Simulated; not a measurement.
# WF2: magnetic order and moments, part 3 of 3

The task, for WF2: test the held total moment.

DFT PBEsol, scalar-relativistic, plane waves, PAW. The steps go on from the part before.

### 9 Held total moment: 3.5 μB

The input, input.yaml:

```yaml
crystal:
  lattice:
    - [5.4382448713, 0.0, 0.0]
    - [0.0, 5.4382448713, 0.0]
    - [0.0, 0.0, 2.6333749401]
  atoms:
    - { symbol: W, position: [0.0, 0.0, 0.0] }
    - { symbol: W, position: [0.5, 0.5, 0.5] }
    - { symbol: F, position: [0.2783836548, 0.2783836548, 0.0] }
    - { symbol: F, position: [0.7216163452, 0.7216163452, 0.0] }
    - { symbol: F, position: [0.7783836548, 0.2216163452, 0.5] }
    - { symbol: F, position: [0.2216163452, 0.7783836548, 0.5] }
basis:
  ecutwfc: 420
kpoints:
  mp_grid: { grid: [8, 8, 14] }
hamiltonian:
  xc: pbesol
scf:
  occupations: { method: gaussian, width: 0.1 }
  lower_state_search: "off"
output:
  forces: true
  stress: true
  eigenvalues: true
magnetization:
  spin_polarized: true
  initial_magnetization: 3.5
  spin_locking: { lock_magnetization: hard }
```

Command:

```bash
$ dft run input.yaml --threads 1 --pin off --max-ram 2560MiB --backend cpu --events-out ev --progress --plain --runs-dir out
```

The log of the run:

```text
Warning: output.stress: scf.convergence.dr2_threshold = 1e-7 eV (the SCF's general default) is looser than the 6e-10 eV advised for a printed stress (1e-10 eV for each atom of the cell: 6). What an SCF threshold leaves in a stress goes as its square root, and in the free energy as the threshold itself, and one threshold admits the most on a small cell: of the crystals measured, under no hybrid functional and no lock of the moments, on runs that ended without the residual-converged pass, on stresses that held no estimate of that error, the worst erred by over 100 MPa in a component at 1e-7 eV an atom and by under 5 at 1e-10. Set scf.convergence.dr2_threshold to 6e-10 eV or tighter. The threshold is an SCF's pass mark: one that does not reach it within its budget of iterations ends unconverged, or closes short of it on a stop that the run arms, and scf.convergence.dr2_threshold's page says what that costs each kind of run
Warning: RAYON_NUM_THREADS=1 ignored (pool sized by the plan → 1); use --threads N
Engine: dft, aarch64-unknown-linux-gnu
Pseudopotentials: kind: paw
Pseudopotential: W, paw, valence charge 14, recommended cutoff 420 eV (normal), W.paw
Pseudopotential: F, paw, valence charge 7, recommended cutoff 420 eV (normal), F.paw
Functional definition: PBEsol
  exchange = pbesol_x
  correlation = pbesol_c
Crystal: 6 atoms, lattice volume = 77.881 Å³
Basis set: ecut = 420 eV, 1533 PW (Γ), exchange–correlation on 80×80×36 points (8 copies of the dense FFT grid, shifted against one another)
Bands: 36, of which v1, the nominal top of the filled ones, is band 28 counted from 1 (27 counted from 0)
Symmetry: 16 space group operations
Space group: P42/mnm (ITA 136), of the structure as read, at distance tolerance 4.3e-5 Å
Magnetic group: BNS 136.495 (UNI 1155), of the structure as read, at distance tolerance 4.3e-5 Å
k-points: 120 of 896
Non-local potential: W, projectors of the file, l = 0: 3, l = 1: 2, l = 2: 2, l = 3: 1
Non-local potential: F, projectors of the file, l = 0: 2, l = 1: 2, l = 2: 1
PAW form: soft (Blöchl's): semilocal exchange-correlation on the pseudo side does not see the compensation charge
PAW frozen core: W, regenerated for the run's functional, and the local potential with it (the file was generated under x = pbe(κ = 0.804, μ = 0.2195149727645171), c = pbe(β = 0.06672455060314922))
PAW frozen core: F, regenerated for the run's functional, and the local potential with it (the file was generated under x = pbe(κ = 0.804, μ = 0.2195149727645171), c = pbe(β = 0.06672455060314922))
PAW one-centre angular grid: W, 590 points (default); XC on 64 Gauss nodes
PAW one-centre angular grid: F, 110 points (default); XC on 64 Gauss nodes
Initial density: superposition of atomic densities (chi_scale 0.1, normalization cell, long waves kept (reshape's long-wave potential 0.01 eV rms))
Starting moments: Σ|m| = 3.5 μB on 6 of 6 sites
Initial wavefunctions: pseudopotential atomic-orbital guess
Functional: x = pbesol(κ = 0.804, μ = 0.12345679012345678), c = pbesol(β = 0.046)
SCF iter   1: F=—  HF=-23714.359291 eV  |F-HF|=—  |Δ(HF+E_count)|=         —  Δρ=1.26e-1 (↑1.26e-1 ↓5.87e-2)  dr2=2.73e1  dr2_m=1.25e0  M=3.500 μB ∫|m|=3.511 μB  β_m=0.30  ethr=3.10e-3  ⟨swp⟩=5.7  Hψ=36573  notcnv=0
preconditioner: auto → Kerker (q_TF=auto, 2.582 Å⁻¹)  [metal: Δε(μ)=0.013 eV  Ē_g=11.511 eV  σ=0.100 eV  W_gap=0.07  n_scr=14 (ndim 8)  ℏωp=26.6 eV  f_vac=0.073  D(μ)=3.45/eV (n_scr^D=30)]
spin=Collinear: Kerker preconditioning applied to the charge; magnetization (m = ρ↑ − ρ↓) channel mixes plain (no charge-response kernel on spin).
SCF iter   2: F=—  HF=-23710.110746 eV  |F-HF|=—  |Δ(HF+E_count)|=    4.25e0  Δρ=6.46e-2 (↑6.46e-2 ↓3.19e-2)  dr2=6.58e0  dr2_m=8.94e-1  M=3.500 μB ∫|m|=3.509 μB  β_m=0.41  ethr=3.10e-3  ⟨swp⟩=2.9  Hψ=17895  notcnv=0  defer=388
SCF iter   3: F=—  HF=-23709.090380 eV  |F-HF|=—  |Δ(HF+E_count)|=    1.02e0  Δρ=2.58e-2 (↑2.58e-2 ↓2.38e-2)  dr2=1.72e0  dr2_m=2.38e-1  M=3.500 μB ∫|m|=3.503 μB  β_m=0.61  ethr=3.10e-3  ⟨swp⟩=2.7  Hψ=14986  notcnv=0  defer=391
SCF iter   4: F=—  HF=-23708.656041 eV  |F-HF|=—  |Δ(HF+E_count)|=   4.34e-1  Δρ=6.18e-3 (↑5.88e-3 ↓6.18e-3)  dr2=1.33e-1  dr2_m=5.89e-3  M=3.500 μB ∫|m|=3.514 μB  β_m=0.81  ethr=3.07e-3  ⟨swp⟩=2.9  Hψ=15564  notcnv=0  defer=412
SCF iter   5: F=—  HF=-23708.649218 eV  |F-HF|=—  |Δ(HF+E_count)|=   6.82e-3  Δρ=1.98e-3 (↑1.96e-3 ↓1.98e-3)  dr2=2.39e-2  dr2_m=2.46e-4  M=3.500 μB ∫|m|=3.517 μB  β_m=0.90  ethr=2.38e-4  ⟨swp⟩=2.4  Hψ=14097  notcnv=0  defer=422
SCF iter   6: F=—  HF=-23708.653821 eV  |F-HF|=—  |Δ(HF+E_count)|=   4.60e-3  Δρ=1.07e-3 (↑7.56e-4 ↓1.07e-3)  dr2=3.71e-3  dr2_m=1.08e-4  M=3.500 μB ∫|m|=3.516 μB  β_m=0.95  ethr=4.27e-5  ⟨swp⟩=2.0  Hψ=9914  notcnv=0  defer=422
SCF iter   7: F=—  HF=-23708.657308 eV  |F-HF|=—  |Δ(HF+E_count)|=   3.49e-3  Δρ=2.27e-4 (↑2.24e-4 ↓2.27e-4)  dr2=1.47e-4  dr2_m=8.67e-6  M=3.500 μB ∫|m|=3.515 μB  β_m=0.98  ethr=6.63e-6  ⟨swp⟩=2.1  Hψ=11864  notcnv=0  defer=422
SCF iter   8: F=—  HF=-23708.657708 eV  |F-HF|=—  |Δ(HF+E_count)|=   4.00e-4  Δρ=5.71e-5 (↑4.43e-5 ↓5.71e-5)  dr2=6.09e-6  dr2_m=1.85e-7  M=3.500 μB ∫|m|=3.515 μB  β_m=0.99  ethr=2.63e-7  ⟨swp⟩=2.2  Hψ=12763  notcnv=0  defer=422
SCF iter   9: F=—  HF=-23708.657722 eV  |F-HF|=—  |Δ(HF+E_count)|=   1.38e-5  Δρ=1.23e-5 (↑9.43e-6 ↓1.23e-5)  dr2=1.96e-7  dr2_m=3.67e-8  M=3.500 μB ∫|m|=3.515 μB  β_m=0.99  ethr=1.09e-8  ⟨swp⟩=2.2  Hψ=12773  notcnv=0  defer=422
SCF iter  10: F=-23708.657722 eV  HF=-23708.657722 eV  |F-HF|=2.59e-9  |Δ(HF+E_count)|=   3.68e-7  Δρ=2.06e-6 (↑1.61e-6 ↓2.06e-6)  dr2=4.90e-9  dr2_m=1.12e-9  M=3.500 μB ∫|m|=3.515 μB  ethr=1.79e-10  ⟨swp⟩=10.1  Hψ=38072  notcnv=0
SCF 1 converged in 10 iterations: F = -23708.657722 eV  dr2 = 4.90e-9
SCF converged after 10 iterations
Stability checked in part: among states of this total moment the steps that led to this state did not find it unstable. No probe was made; neither looks for a lower state of another moment (fixed_total_moment; see scf.lower_state_search)
Magnetization: 3.5000 μB (29.7500 up, 26.2500 down)
Absolute magnetization: 3.5169 μB (∫|ρ↑−ρ↓|, with the PAW one-centre terms)
Spin contamination: 0.0057 ħ² per cell (⟨S²⟩ above its minimum at these occupations)
Per-site moments (μB) at R_I (Å): [(0.8552485243786051, 0.8831641710140958), (0.8552485243786054, 0.883164171014096), (0.06806758203780235, 0.8831641710140958), (0.06806758203780242, 0.883164171014096), (0.06806758203780236, 0.883164171014096), (0.06806758203780244, 0.883164171014096)]
Free energy (F): -23708.657722 eV
Harris-Foulkes:  -23708.657722 eV  (|F-HF|=2.59e-9)
Internal energy: -23708.641398 eV  (E = F + TS)
E sigma→0 (E₀):  -23708.649560 eV
Entropy (-TS):   -0.016324 eV (-2.721 meV/atom)
Fermi energy:    12.962963 (↑ 13.233845, ↓ 12.692081) eV
--- Per-component energies (eV) ---
  E_band       = -504.426736
  E_kinetic    = 1732.793431
  E_local      = -4411.715698  (includes V_loc(G=0)·N_el)
  E_nonlocal   = 308.946437
  E_hartree    = 1632.131637
  E_xc         = -840.789429
  E_vxc        = -877.737964  (∫ρ·V_xc dr)
  E_paw        = -17649.399158  (= ΣΔE_a)
  E_vpaw       = -520.982195  (= ΣTr[D̂ρ^β])
  E_aug_tail   = 0.007928  (compensation charges beyond the density's cutoff)
  E_ewald      = -4481.229901
  E_core_change = 0.613355  (= ΣΔE_core)
  E_smearing   = -0.016324  (= −TS)
  E_closure    = 0.000000  (closes the sum)
  Σ components = -23708.657722   (vs F -23708.657722, Δ=0.00e0)
--- Forces (eV/Å), atoms counted from 1 ---
  atom   1  W      0.00000000    -0.00000000     0.00000000
  atom   2  W     -0.00000000     0.00000000     0.00000000
  atom   3  F     -0.33329603    -0.33329603     0.00000000
  atom   4  F      0.33329603     0.33329603     0.00000000
  atom   5  F     -0.33329603     0.33329603     0.00000000
  atom   6  F      0.33329603    -0.33329603     0.00000000
  max |Σ_I F_I| component: 2.22e-16 eV/Å
--- Stress (GPa, compression-positive) ---
        9.675981       0.000000       0.000000
        0.000000       9.675981       0.000000
        0.000000       0.000000       2.304026
  P = ⅓ Tr σ = 7.2187 GPa (72.187 kbar)
--- Band table (eV; the first three rows and the last of 240) ---
  k-point 0 ↑: bands = ["-62.6793", "-62.6782", "-27.4984", "-27.4984", "-27.1606", "-27.1606", "-26.1931", "-26.1871", "-14.8522", "-14.5046", "-14.1414", "-14.1414", "1.1141", "1.8998", "2.5547", "3.3810", "3.3810", "4.6158", "4.6158", "4.7394", "4.7394", "5.1500", "5.2614", "5.3992", "8.1111", "8.2056", "10.7561", "11.8448", "12.7261", "13.0012", "13.9787", "13.9787", "15.3072", "15.3072", "15.7784", "17.5482"]
  k-point 1 ↑: bands = ["-62.6745", "-62.6734", "-27.4869", "-27.4869", "-27.1537", "-27.1537", "-26.2643", "-26.2588", "-14.8163", "-14.4784", "-14.1425", "-14.1425", "1.2102", "1.9633", "2.6114", "3.2982", "3.2982", "4.5733", "4.5733", "4.7443", "4.7443", "4.9559", "5.1978", "5.2658", "8.3720", "8.4796", "10.7775", "12.0534", "12.7012", "13.1064", "13.5560", "13.5560", "15.1865", "15.1865", "15.7846", "17.7010"]
  k-point 2 ↑: bands = ["-62.6610", "-62.6600", "-27.4543", "-27.4543", "-27.1345", "-27.1345", "-26.4601", "-26.4559", "-14.7159", "-14.4058", "-14.1462", "-14.1462", "1.4692", "2.1297", "2.7778", "3.0840", "3.0840", "4.4682", "4.4867", "4.4867", "4.6850", "4.7029", "4.7029", "5.2727", "9.1442", "9.2592", "10.8401", "12.5967", "12.6261", "12.7070", "12.7070", "13.3780", "14.8955", "14.8955", "15.8064", "17.7289"]
  k-point 119 ↓: bands = ["-61.9559", "-61.9559", "-26.9223", "-26.9223", "-26.3094", "-26.3094", "-26.0620", "-26.0620", "-14.0625", "-14.0625", "-13.9299", "-13.9299", "2.4120", "2.4120", "2.7581", "2.7581", "2.9510", "2.9510", "3.2285", "3.2285", "5.0349", "5.0349", "5.0818", "5.0818", "10.9715", "10.9715", "13.3192", "13.3192", "14.5230", "14.5230", "15.3777", "15.3777", "16.3927", "16.3927", "19.3479", "19.3479"]
```

It took 87 s on 1 thread of Arm Neoverse N1, shared host; peak memory 0.65 GiB.

Read-out: -3951.4416 eV/atom at zero smearing, pressure 7.22 GPa, largest force 0.471 eV/Å and no gap on the mesh. Site moments in spheres: W +0.86 (×2), F +0.07 (×4) μB; cell moment 3.50 μB.

### 10 Held total moment set to 4 μB

input.yaml: that of step 9 with these lines changed.

```diff
@@ -27,3 +27,3 @@
   spin_polarized: true
-  initial_magnetization: 3.5
+  initial_magnetization: 4.0
   spin_locking: { lock_magnetization: hard }
```

Command:

```bash
$ dft run input.yaml --threads 1 --pin off --max-ram 2560MiB --backend cpu --events-out ev --progress --plain --runs-dir out
```

The log of the run:

```text
Warning: output.stress: scf.convergence.dr2_threshold = 1e-7 eV (the SCF's general default) is looser than the 6e-10 eV advised for a printed stress (1e-10 eV for each atom of the cell: 6). What an SCF threshold leaves in a stress goes as its square root, and in the free energy as the threshold itself, and one threshold admits the most on a small cell: of the crystals measured, under no hybrid functional and no lock of the moments, on runs that ended without the residual-converged pass, on stresses that held no estimate of that error, the worst erred by over 100 MPa in a component at 1e-7 eV an atom and by under 5 at 1e-10. Set scf.convergence.dr2_threshold to 6e-10 eV or tighter. The threshold is an SCF's pass mark: one that does not reach it within its budget of iterations ends unconverged, or closes short of it on a stop that the run arms, and scf.convergence.dr2_threshold's page says what that costs each kind of run
Warning: RAYON_NUM_THREADS=1 ignored (pool sized by the plan → 1); use --threads N
[... 7 set-up lines as earlier in the session ...]
Crystal: 6 atoms, lattice volume = 77.881 Å³
Basis set: ecut = 420 eV, 1533 PW (Γ), exchange–correlation on 80×80×36 points (8 copies of the dense FFT grid, shifted against one another)
Bands: 36, of which v1, the nominal top of the filled ones, is band 28 counted from 1 (27 counted from 0)
[... 2 set-up lines as earlier in the session ...]
Magnetic group: BNS 136.495 (UNI 1155), of the structure as read, at distance tolerance 4.3e-5 Å
k-points: 120 of 896
[... 8 set-up lines as earlier in the session ...]
Starting moments: Σ|m| = 4 μB on 6 of 6 sites
[... 2 set-up lines as earlier in the session ...]
SCF iter   1: F=—  HF=-23713.899244 eV  |F-HF|=—  |Δ(HF+E_count)|=         —  Δρ=1.31e-1 (↑1.31e-1 ↓5.43e-2)  dr2=2.73e1  dr2_m=1.58e0  M=4.000 μB ∫|m|=4.012 μB  β_m=0.30  ethr=3.10e-3  ⟨swp⟩=5.7  Hψ=36573  notcnv=0
preconditioner: auto → Kerker (q_TF=auto, 2.582 Å⁻¹)  [metal: Δε(μ)=0.013 eV  Ē_g=11.520 eV  σ=0.100 eV  W_gap=0.07  n_scr=14 (ndim 8)  ℏωp=26.6 eV  f_vac=0.073  D(μ)=2.40/eV (n_scr^D=12)]
spin=Collinear: Kerker preconditioning applied to the charge; magnetization (m = ρ↑ − ρ↓) channel mixes plain (no charge-response kernel on spin).
SCF iter   2: F=—  HF=-23709.745853 eV  |F-HF|=—  |Δ(HF+E_count)|=    4.15e0  Δρ=6.87e-2 (↑6.87e-2 ↓3.20e-2)  dr2=6.42e0  dr2_m=1.12e0  M=4.000 μB ∫|m|=4.009 μB  β_m=0.41  ethr=3.10e-3  ⟨swp⟩=3.0  Hψ=17929  notcnv=0  defer=383
SCF iter   3: F=—  HF=-23708.851435 eV  |F-HF|=—  |Δ(HF+E_count)|=   8.94e-1  Δρ=2.72e-2 (↑2.72e-2 ↓2.47e-2)  dr2=1.63e0  dr2_m=2.96e-1  M=4.000 μB ∫|m|=4.003 μB  β_m=0.61  ethr=3.10e-3  ⟨swp⟩=2.8  Hψ=14974  notcnv=0  defer=372
SCF iter   4: F=—  HF=-23708.489820 eV  |F-HF|=—  |Δ(HF+E_count)|=   3.62e-1  Δρ=6.43e-3 (↑6.43e-3 ↓6.24e-3)  dr2=1.32e-1  dr2_m=8.47e-3  M=4.000 μB ∫|m|=4.010 μB  β_m=0.80  ethr=2.90e-3  ⟨swp⟩=2.8  Hψ=15421  notcnv=0  defer=401
SCF iter   5: F=—  HF=-23708.485388 eV  |F-HF|=—  |Δ(HF+E_count)|=   4.43e-3  Δρ=1.93e-3 (↑1.93e-3 ↓1.79e-3)  dr2=2.26e-2  dr2_m=1.37e-4  M=4.000 μB ∫|m|=4.013 μB  β_m=0.90  ethr=2.35e-4  ⟨swp⟩=2.6  Hψ=15636  notcnv=0  defer=401
SCF iter   6: F=—  HF=-23708.488750 eV  |F-HF|=—  |Δ(HF+E_count)|=   3.36e-3  Δρ=1.05e-3 (↑7.53e-4 ↓1.05e-3)  dr2=3.53e-3  dr2_m=1.31e-4  M=4.000 μB ∫|m|=4.014 μB  β_m=0.95  ethr=4.04e-5  ⟨swp⟩=1.8  Hψ=9641  notcnv=0  defer=401
SCF iter   7: F=—  HF=-23708.491762 eV  |F-HF|=—  |Δ(HF+E_count)|=   3.01e-3  Δρ=2.41e-4 (↑2.19e-4 ↓2.41e-4)  dr2=1.34e-4  dr2_m=1.26e-5  M=4.000 μB ∫|m|=4.013 μB  β_m=0.98  ethr=6.30e-6  ⟨swp⟩=2.2  Hψ=11823  notcnv=0  defer=401
SCF iter   8: F=—  HF=-23708.492097 eV  |F-HF|=—  |Δ(HF+E_count)|=   3.35e-4  Δρ=4.86e-5 (↑4.25e-5 ↓4.86e-5)  dr2=4.69e-6  dr2_m=1.36e-7  M=4.000 μB ∫|m|=4.012 μB  β_m=0.99  ethr=2.39e-7  ⟨swp⟩=2.2  Hψ=12732  notcnv=0  defer=401
SCF iter   9: F=—  HF=-23708.492109 eV  |F-HF|=—  |Δ(HF+E_count)|=   1.24e-5  Δρ=1.14e-5 (↑8.25e-6 ↓1.14e-5)  dr2=1.25e-7  dr2_m=3.95e-8  M=4.000 μB ∫|m|=4.012 μB  β_m=0.99  ethr=8.37e-9  ⟨swp⟩=2.1  Hψ=12660  notcnv=0  defer=401
SCF iter  10: F=-23708.492109 eV  HF=-23708.492109 eV  |F-HF|=5.82e-10  |Δ(HF+E_count)|=   2.23e-7  Δρ=1.62e-6 (↑1.00e-6 ↓1.62e-6)  dr2=4.23e-9  dr2_m=4.28e-10  M=4.000 μB ∫|m|=4.012 μB  ethr=1.79e-10  ⟨swp⟩=9.6  Hψ=36903  notcnv=0
SCF 1 converged in 10 iterations: F = -23708.492109 eV  dr2 = 4.23e-9
SCF converged after 10 iterations
Stability checked in part: among states of this total moment the steps that led to this state did not find it unstable. No probe was made; neither looks for a lower state of another moment (fixed_total_moment; see scf.lower_state_search)
Magnetization: 4.0000 μB (30.0000 up, 26.0000 down)
Absolute magnetization: 4.0142 μB (∫|ρ↑−ρ↓|, with the PAW one-centre terms)
Spin contamination: 0.0066 ħ² per cell (⟨S²⟩ above its minimum at these occupations)
Per-site moments (μB) at R_I (Å): [(0.9735845915318164, 0.8831641710140958), (0.9735845915318164, 0.883164171014096), (0.0757575620129421, 0.8831641710140958), (0.0757575620129422, 0.883164171014096), (0.07575756201294226, 0.883164171014096), (0.07575756201294231, 0.883164171014096)]
Free energy (F): -23708.492109 eV
Harris-Foulkes:  -23708.492109 eV  (|F-HF|=5.82e-10)
Internal energy: -23708.483483 eV  (E = F + TS)
E sigma→0 (E₀):  -23708.487796 eV
Entropy (-TS):   -0.008626 eV (-1.438 meV/atom)
Fermi energy:    12.951609 (↑ 13.341486, ↓ 12.314843) eV
--- Per-component energies (eV) ---
  E_band       = -504.335282
  E_kinetic    = 1733.475989
  E_local      = -4412.011613  (includes V_loc(G=0)·N_el)
  E_nonlocal   = 309.043802
  E_hartree    = 1632.185205
  E_xc         = -841.106917
  E_vxc        = -878.170195  (∫ρ·V_xc dr)
  E_paw        = -17649.461330  (= ΣΔE_a)
  E_vpaw       = -521.050301  (= ΣTr[D̂ρ^β])
  E_aug_tail   = 0.007928  (compensation charges beyond the density's cutoff)
  E_ewald      = -4481.229901
  E_core_change = 0.613355  (= ΣΔE_core)
  E_smearing   = -0.008626  (= −TS)
  E_closure    = 0.000000  (closes the sum)
  Σ components = -23708.492109   (vs F -23708.492109, Δ=0.00e0)
--- Forces (eV/Å), atoms counted from 1 ---
  atom   1  W     -0.00000000    -0.00000000     0.00000000
  atom   2  W     -0.00000000     0.00000000     0.00000000
  atom   3  F     -0.31752188    -0.31752188     0.00000000
  atom   4  F      0.31752188     0.31752188     0.00000000
  atom   5  F     -0.31752188     0.31752188     0.00000000
  atom   6  F      0.31752188    -0.31752188     0.00000000
  max |Σ_I F_I| component: 5.55e-17 eV/Å
--- Stress (GPa, compression-positive) ---
       11.958573       0.000000       0.000000
        0.000000      11.958573       0.000000
        0.000000       0.000000       3.219353
  P = ⅓ Tr σ = 9.0455 GPa (90.455 kbar)
--- Band table (eV; the first three rows and the last of 240) ---
  k-point 0 ↑: bands = ["-62.7474", "-62.7463", "-27.5678", "-27.5678", "-27.2391", "-27.2391", "-26.2895", "-26.2835", "-14.8343", "-14.4850", "-14.1216", "-14.1216", "1.0934", "1.8832", "2.5545", "3.3901", "3.3901", "4.6273", "4.6273", "4.7585", "4.7585", "5.1706", "5.2817", "5.4213", "7.9861", "8.0863", "10.6831", "11.7986", "12.6721", "12.9242", "13.8750", "13.8750", "15.2243", "15.2243", "15.7166", "17.4980"]
  k-point 1 ↑: bands = ["-62.7426", "-62.7415", "-27.5563", "-27.5563", "-27.2322", "-27.2322", "-26.3608", "-26.3554", "-14.7983", "-14.4587", "-14.1227", "-14.1227", "1.1912", "1.9482", "2.6115", "3.3056", "3.3056", "4.5862", "4.5862", "4.7627", "4.7627", "4.9739", "5.2180", "5.2864", "8.2465", "8.3607", "10.7043", "12.0086", "12.6470", "13.0302", "13.4529", "13.4529", "15.1052", "15.1052", "15.7227", "17.6539"]
  k-point 2 ↑: bands = ["-62.7291", "-62.7281", "-27.5238", "-27.5238", "-27.2129", "-27.2129", "-26.5573", "-26.5531", "-14.6976", "-14.3859", "-14.1263", "-14.1263", "1.4547", "2.1181", "2.7789", "3.0877", "3.0877", "4.4817", "4.5015", "4.5015", "4.7013", "4.7202", "4.7202", "5.2936", "9.0180", "9.1399", "10.7665", "12.5542", "12.5712", "12.6044", "12.6044", "13.3036", "14.8166", "14.8166", "15.7439", "17.6801"]
  k-point 119 ↓: bands = ["-61.9354", "-61.9354", "-26.9057", "-26.9057", "-26.2565", "-26.2565", "-26.0239", "-26.0239", "-14.0284", "-14.0284", "-13.8956", "-13.8956", "2.4529", "2.4529", "2.7926", "2.7926", "2.9882", "2.9882", "3.2648", "3.2648", "5.0704", "5.0704", "5.1165", "5.1165", "11.0164", "11.0164", "13.4021", "13.4021", "14.5729", "14.5729", "15.4511", "15.4511", "16.4533", "16.4533", "19.3857", "19.3857"]
```

It took 86 s on 1 thread of Arm Neoverse N1, shared host; peak memory 0.65 GiB.

This run gives -3951.4146 eV/atom at zero smearing, pressure 9.05 GPa, largest force 0.449 eV/Å and no gap on the mesh. Site moments in spheres: W +0.97 (×2), F +0.08 (×4) μB; cell moment 4.00 μB.

### 11 What the held total moment changes

The total moment of the cell is held at each value, at fixed atoms.

| held moment (μB/cell) | energy above the lowest (meV/atom) | pressure (GPa) |
| --- | --- | --- |
| 0.00 | 2.69 | 0.0 |
| 0.50 | 1.98 | 0.2 |
| 1.00 | 0.00 | 0.7 |
| 1.50 | 0.93 | 1.8 |
| 2.00 | 4.80 | 3.1 |
| 2.50 | 13.2 | 4.3 |
| 3.00 | 28.4 | 5.6 |
| 3.50 | 47.6 | 7.2 |
| 4.00 | 74.6 | 9.0 |

### 12 What came out

The summary covers parts 1 to 3.

```
                    quantity         value
held moment of lowest energy  1.00 μB/cell
```

What this shows: The energy is lowest at 1.00 μB per cell on this grid, 2.69 meV/atom under the state without net moment. The pressure climbs by 9.0 GPa from the first to the last point: a larger moment wants a larger cell. The runs treat W without spin-orbit coupling.
